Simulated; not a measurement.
# TeRhS: the cost of one run

Program: an electronic-structure code. Level of theory: DFT PBE+D3(BJ), scalar-relativistic, plane waves, PAW. These are calculated values, not measurements.

**1. The system as given**

It takes space group P3m1 (No. 156, trigonal). Conventional cell: a = 3.411 Å, b = 3.411 Å, c = 20.202 Å, α = 90.00°, β = 90.00°, γ = 120.00°. Around Rh (site symmetry 3m) lie 3 S at 2.54 Å and 3 Te at 2.54 Å. S (site symmetry 3m) is surrounded by 3 Rh at 2.54 Å. Te (site symmetry 3m) is surrounded by 3 Rh at 2.54 Å.

Structure file:

```cif
data_structure
_symmetry_space_group_name_H-M 'P3m1'
_symmetry_Int_Tables_number 156
_cell_length_a 3.4109
_cell_length_b 3.4109
_cell_length_c 20.2022
_cell_angle_alpha 90.000
_cell_angle_beta 90.000
_cell_angle_gamma 120.000
_cell_volume 203.55
loop_
_atom_site_label
_atom_site_type_symbol
_atom_site_symmetry_multiplicity
_atom_site_Wyckoff_symbol
_atom_site_fract_x
_atom_site_fract_y
_atom_site_fract_z
_atom_site_occupancy
Rh1 Rh 1 a 0.00000 0.00000 0.50000 1
S1 S 1 b 0.33333 0.66667 0.57925 1
Te1 Te 1 b 0.33333 0.66667 0.42075 1
```

Free-standing sheet.

**2. Relaxing the sheet and its cell in the plane**

input.yaml reads:

```yaml
crystal:
  lattice:
    - [3.41092352, 0.0, 0.0]
    - [-1.70546176, 2.95394642, 0.0]
    - [0.0, 0.0, 20.2022495001]
  atoms:
    - { symbol: Rh, position: [0.0, 0.0, 0.5], spin: 1.0 }
    - { symbol: S, position: [0.33333333, 0.66666667, 0.5792547756] }
    - { symbol: Te, position: [0.33333333, 0.66666667, 0.4207452244] }
basis:
  ecutwfc: 420.0
  fft_grid_basis: typed
kpoints:
  mp_grid: { grid: [12, 12, 1] }
hamiltonian:
  xc: pbe
  dispersion: d3bj
scf:
  occupations: { method: gaussian, width: 0.05 }
output:
  forces: true
  eigenvalues: true
  populations: true
  stress: true
efield:
  axis: 3
  dipole_correction: true
  ramp_width: 0.04
magnetization:
  spin_polarized: true
relax:
  adjacent_minimum: "off"
  f_tol: 0.02
  max_steps: 60
  cell: { fix: [c, alpha, beta], stress_tol: 0.05 }
```

Launch:

```sh
> dft run input.yaml --threads 1 --pin off --max-ram 2211MiB --backend cpu --events-out ev --progress --plain --runs-dir out
```

**Question.** How long does this run take on 1 thread of AMD EPYC 7R43 (Zen 3), shared host, and how much memory does it need?

About 4 min, with a peak of 0.58 GiB.
